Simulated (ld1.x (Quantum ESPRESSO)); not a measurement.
**An ultrasoft potential for samarium, from input to tests**

Do these settings give a usable potential? It is generated, then checked for transferability, scattering, ghosts and hardness.

The numbers are computed with ld1.x (Quantum ESPRESSO) 7.5 (PBE, scalar-relativistic, spin-unpolarised reference atom).

### 1 The design

Typed settings, in words:

| Property | Result |
| --- | --- |
| element | samarium (Sm, Z = 62) |
| type | ultrasoft |
| frozen core | [Kr] 4d10 |
| valence charge | 16 |
| reference configuration | 4f6 5s2 5p6 5d0 6s2 6p0 |
| partial waves | 5s (bound): rcut 1.80, rcutus 2.00 bohr; 6s (bound): rcut 1.80, rcutus 2.00 bohr; 5p (bound): rcut 2.35, rcutus 2.60 bohr; 6p (bound, empty): rcut 2.35, rcutus 2.60 bohr; 5d (bound, empty): rcut 2.70, rcutus 3.75 bohr; 5d channel at 1.3 Ry: rcut 2.70, rcutus 3.75 bohr; 4f (bound): rcut 0.80, rcutus 0.85 bohr; 4f channel at 2 Ry: rcut 0.80, rcutus 0.85 bohr |
| local potential | all-electron potential smoothed inside 1.85 bohr (lloc = -1) |
| core correction | Bessel-smoothed model core inside 0.60 bohr |
| augmentation charge | built from norm-conserving waves at rcut, not smoothed further |

The outer shells as boxes (Hund's rule for the drawing; the calculation is spin-unpolarised):

```
[Kr] core
4d [↑↓][↑↓][↑↓][↑↓][↑↓]
4f [↑ ][↑ ][↑ ][↑ ][↑ ][↑ ][  ]
5s [↑↓]
5p [↑↓][↑↓][↑↓]
5d [  ][  ][  ][  ][  ]
6s [↑↓]
6p [  ][  ][  ]
```

The nodes and maxima of the atom's own shells, from an earlier all-electron run, set the scale for the radii.

All-electron outer shells of the reference configuration (PBE, scalar-relativistic, ld1.x):

| shell | level (eV) | outermost node (bohr) | outermost maximum (bohr) |
| --- | --- | --- | --- |
| 4p | -247.47 | 0.30 | 0.56 |
| 4d | -128.80 | 0.28 | 0.59 |
| 5s | -43.27 | 0.69 | 1.27 |
| 5p | -23.23 | 0.73 | 1.43 |
| 6s | -3.58 | 1.70 | 3.66 |
| 4f | -2.47 | – | 0.61 |
| 5d | -1.68 | 0.84 | 2.17 |
| 6p | -1.21 | 2.06 | 4.94 |

### 2 The generation run

File Sm.in:

```
 &input
   title='Sm', zed=62., rel=1, dft='PBE', iswitch=3,
   config='[Xe] 4f6 5d0 6s2 6p0',
   nld=4, rlderiv=4.05, eminld=-5.0, emaxld=5.0, deld=0.02
 /
 &inputp
   pseudotype=3, tm=.true., lloc=-1, rcloc=1.85,
   nlcc=.true., new_core_ps=.true., rcore=0.60,
   file_pseudopw='Sm.UPF', file_wfcaegen='ae.wfc', file_wfcncgen='nc.wfc', file_beta='beta', file_chi='chi', file_wfcusgen='us.wfc'
 /
8
5S  1  0   2.00   0.00  1.80  2.00  0.0
6S  2  0   2.00   0.00  1.80  2.00  0.0
5P  2  1   6.00   0.00  2.35  2.60  0.0
6P  3  1   0.00   0.00  2.35  2.60  0.0
5D  3  2   0.00   0.00  2.70  3.75  0.0
5D  3  2   0.00   1.30  2.70  3.75  0.0
4F  4  3   6.00   0.00  0.80  0.85  0.0
4F  4  3   0.00   2.00  0.80  0.85  0.0
 &test
   configts(1)='4f6 5s2 5p6 5d0 6s2 6p0'
 /
```

On the command line:

```bash
$ ld1.x < Sm.in > Sm.out
```

Output in Sm.out (without the banner and most projector matrices):

```text
     Program LD1 v.7.5
     --------------------------- All-electron run ----------------------------

     Sm
     scalar relativistic calculation

     atomic number is 62.00
     dft =PBE   lsd =0 sic =0 latt =0  beta=0.20 tr2=1.0E-14
     Exchange-correlation= PBE
                           (   1   4   3   4   0   0   0)
     mesh =1259 r(mesh) =  99.27220 a.u. xmin = -7.00 dx = 0.01250
     1 Ry =  13.60569312 eV, c = 137.03599908

     n l     nl                  e(Ry)          e(Ha)          e(eV)
     1 0     1S 1( 2.00)     -3430.9348     -1715.4674    -46680.2466
     2 0     2S 1( 2.00)      -560.6449      -280.3224     -7627.9623
     2 1     2P 1( 6.00)      -500.0836      -250.0418     -6803.9843
     3 0     3S 1( 2.00)      -122.8350       -61.4175     -1671.2552
     3 1     3P 1( 6.00)      -103.9062       -51.9531     -1413.7157
     4 0     4S 1( 2.00)       -24.4078       -12.2039      -332.0844
     4 1     4P 1( 6.00)       -18.1886        -9.0943      -247.4685
     3 2     3D 1(10.00)       -78.2939       -39.1469     -1065.2424
     5 0     5S 1( 2.00)        -3.1802        -1.5901       -43.2685
     5 1     5P 1( 6.00)        -1.7074        -0.8537       -23.2302
     4 2     4D 1(10.00)        -9.4665        -4.7333      -128.7985
     4 3     4F 1( 6.00)        -0.1815        -0.0908        -2.4700
     5 2     5D 1( 0.00)        -0.1236        -0.0618        -1.6818
     6 0     6S 1( 2.00)        -0.2633        -0.1316        -3.5822
     6 1     6P 1( 0.00)        -0.0888        -0.0444        -1.2080

     final scf error:  7.6E-15 reached in  28 iterations

     Etot =  -20854.432852 Ry,  -10427.216426 Ha, -283739.013644 eV

     Ekin =   22293.799342 Ry,   11146.899671 Ha,  303322.592399 eV
     Encl =  -50769.955657 Ry,  -25384.977828 Ha, -690760.436536 eV
     Eh   =    8092.225354 Ry,    4046.112677 Ha,  110100.334843 eV
     Exc  =    -470.501892 Ry,    -235.250946 Ha,   -6401.504350 eV

     normalization and overlap integrals

     s(1S/1S) =  1.000000  <r> =   0.0227  <r2> =    0.0007  r(max) =   0.0144
     s(2S/2S) =  1.000000  <r> =   0.0970  <r2> =    0.0111  r(max) =   0.0819
     s(2P/2P) =  1.000000  <r> =   0.0855  <r2> =    0.0089  r(max) =   0.0662
     s(3S/3S) =  1.000000  <r> =   0.2549  <r2> =    0.0742  r(max) =   0.2341
     s(3P/3P) =  1.000000  <r> =   0.2533  <r2> =    0.0743  r(max) =   0.2283
     s(4S/4S) =  1.000000  <r> =   0.5791  <r2> =    0.3785  r(max) =   0.5408
     s(4P/4P) =  1.000000  <r> =   0.6132  <r2> =    0.4276  r(max) =   0.5615
     s(3D/3D) =  1.000000  <r> =   0.2310  <r2> =    0.0627  r(max) =   0.1869
     s(5S/5S) =  1.000000  <r> =   1.4099  <r2> =    2.2375  r(max) =   1.2654
     s(5P/5P) =  1.000000  <r> =   1.6611  <r2> =    3.1415  r(max) =   1.4339
     s(4D/4D) =  1.000000  <r> =   0.6707  <r2> =    0.5221  r(max) =   0.5903
     s(4F/4F) =  1.000000  <r> =   1.0194  <r2> =    1.4728  r(max) =   0.6129
     s(5D/5D) =  1.000000  <r> =   3.3473  <r2> =   14.1568  r(max) =   2.1660
     s(6S/6S) =  1.000000  <r> =   4.3206  <r2> =   21.2266  r(max) =   3.6615
     s(6P/6P) =  1.000000  <r> =   6.0658  <r2> =   42.3694  r(max) =   4.9425

     ------------------------ End of All-electron run ------------------------

     --------------------- Generating US pseudopotential ---------------------

      Generating local potential from pseudized AE potential:
      Matching radius rcloc =   1.8500

      Local pseudo, rcloc= 1.864 Estimated cut-off energy=     7.20 Ry

      Computing core charge for nlcc:

       r > 0.61 : true rho core
      Core charge pseudized with two Bessel functions
      Integrated core pseudo-charge :  22.53

      Wfc   5S  rcut= 1.818  Using Troullier-Martins method
      Wfc-us  5S rcutus= 2.009  Estimated cut-off energy=    13.21 Ry

      Wfc   6S  rcut= 1.818  Using Troullier-Martins method
      Wfc-us  6S rcutus= 2.009  Estimated cut-off energy=    25.35 Ry

      Wfc   5P  rcut= 2.335  Using Troullier-Martins method
      Wfc-us  5P rcutus= 2.580  Estimated cut-off energy=    12.78 Ry

      Wfc   6P  rcut= 2.335  Using Troullier-Martins method
      Wfc-us  6P rcutus= 2.580  Estimated cut-off energy=    23.45 Ry

      Wfc   5D  rcut= 2.712  Using Troullier-Martins method
      Wfc-us  5D rcutus= 3.754  Estimated cut-off energy=     8.13 Ry

      Wfc   5D  rcut= 2.712  Using Troullier-Martins method
      Wfc-us  5D rcutus= 3.754  Estimated cut-off energy=     7.62 Ry

      Wfc   4F  rcut= 0.797  Using Troullier-Martins method
      Wfc-us  4F rcutus= 0.859  Estimated cut-off energy=   209.96 Ry

      Wfc   4F  rcut= 0.797  Using Troullier-Martins method
      Wfc-us  4F rcutus= 0.859  Estimated cut-off energy=   219.11 Ry

     ------------------- End of pseudopotential generation -------------------

     [... the all-electron block is printed once more ...]


     Computing logarithmic derivative in   4.07200
     Computing logarithmic derivative in   4.07200
     Computing the partial wave expansion
     R is outside the sphere for l=    0 j= 0.00
     R is outside the sphere for l=    0 j= 0.00
     R is outside the sphere for l=    1 j= 0.00
     R is outside the sphere for l=    1 j= 0.00
     R is outside the sphere for l=    2 j= 0.00
     R is outside the sphere for l=    2 j= 0.00
     R is outside the sphere for l=    3 j= 0.00
     R is outside the sphere for l=    3 j= 0.00

     ---------------------- Testing the pseudopotential ----------------------

     Sm
     scalar relativistic calculation

     atomic number is 62.00   valence charge is 16.00
     dft =PBE   lsd =0 sic =0 latt =0  beta=0.20 tr2=1.0E-14
     mesh =1259 r(mesh) =  99.27220 xmin = -7.00 dx = 0.01250

     n l     nl             e AE (Ry)        e PS (Ry)    De AE-PS (Ry)
     4 3     4F   1( 6.00)       -0.18154       -0.26228        0.08073  !
     1 0     5S   1( 2.00)       -3.18018       -3.24496        0.06479  !
     2 1     5P   1( 6.00)       -1.70739       -1.76927        0.06188  !
     3 2     5D   1( 0.00)       -0.12361       -0.16070        0.03708  !
     2 0     6S   1( 2.00)       -0.26329       -0.24488       -0.01841  !
     3 1     6P   1( 0.00)       -0.08879       -0.08635       -0.00244

     eps = 9.8E-15  iter = 23

     Etot =  -20854.432852 Ry,  -10427.216426 Ha, -283739.013644 eV
     Etotps =  -235.716710 Ry,    -117.858355 Ha,   -3207.089223 eV

     Ekin =     129.330679 Ry,      64.665339 Ha,    1759.633524 eV
     Encl =    -364.866435 Ry,    -182.433217 Ha,   -4964.260739 eV
     Ehrt =     147.967158 Ry,      73.983579 Ha,    2013.195750 eV
     Ecxc =    -100.377344 Ry,     -50.188672 Ha,   -1365.703334 eV
     (Ecc =     -71.812297 Ry,     -35.906148 Ha,    -977.056070 eV)
     Epseu=     -47.770769 Ry,     -23.885385 Ha,    -649.954424 eV

     ---------------------- End of pseudopotential test ----------------------
```

It took 7.4 s on 1 thread of Intel Xeon Platinum 8259CL at 2.50GHz, shared host. This counts the later configuration tests of the new file too.

All-electron and pseudo partial waves u(r) = r·R(r), from the program's wave files:

```csv
r (bohr),6s AE,6s PS,5d AE,5d PS
0.188,-0.1033,-0.1495,0.1228,0.0008
0.375,0.1155,-0.2744,-0.1560,0.0059
0.562,0.1023,-0.3572,-0.2173,0.0193
0.750,-0.0806,-0.3889,-0.0831,0.0435
0.938,-0.2129,-0.3699,0.0972,0.0797
1.125,-0.2460,-0.3097,0.2560,0.1269
1.312,-0.2026,-0.2212,0.3771,0.1830
1.500,-0.1142,-0.1165,0.4616,0.2448
1.688,-0.0071,-0.0065,0.5152,0.3078
1.875,0.1008,0.1010,0.5450,0.3669
2.062,0.2006,0.2006,0.5580,0.4185
2.250,0.2878,0.2878,0.5591,0.4596
2.438,0.3605,0.3605,0.5521,0.4881
2.625,0.4185,0.4185,0.5401,0.5034
2.812,0.4635,0.4635,0.5248,0.5070
3.000,0.4969,0.4969,0.5075,0.5009
3.188,0.5202,0.5202,0.4893,0.4878
3.375,0.5346,0.5346,0.4708,0.4708
3.562,0.5417,0.5417,0.4521,0.4522
3.750,0.5425,0.5425,0.4334,0.4334
3.938,0.5377,0.5377,0.4146,0.4146
4.125,0.5284,0.5284,0.3960,0.3960
4.312,0.5154,0.5154,0.3776,0.3776
4.500,0.4992,0.4992,0.3593,0.3593
4.688,0.4807,0.4807,0.3412,0.3412
4.875,0.4606,0.4606,0.3237,0.3237
```

[end of part 1 of 2]
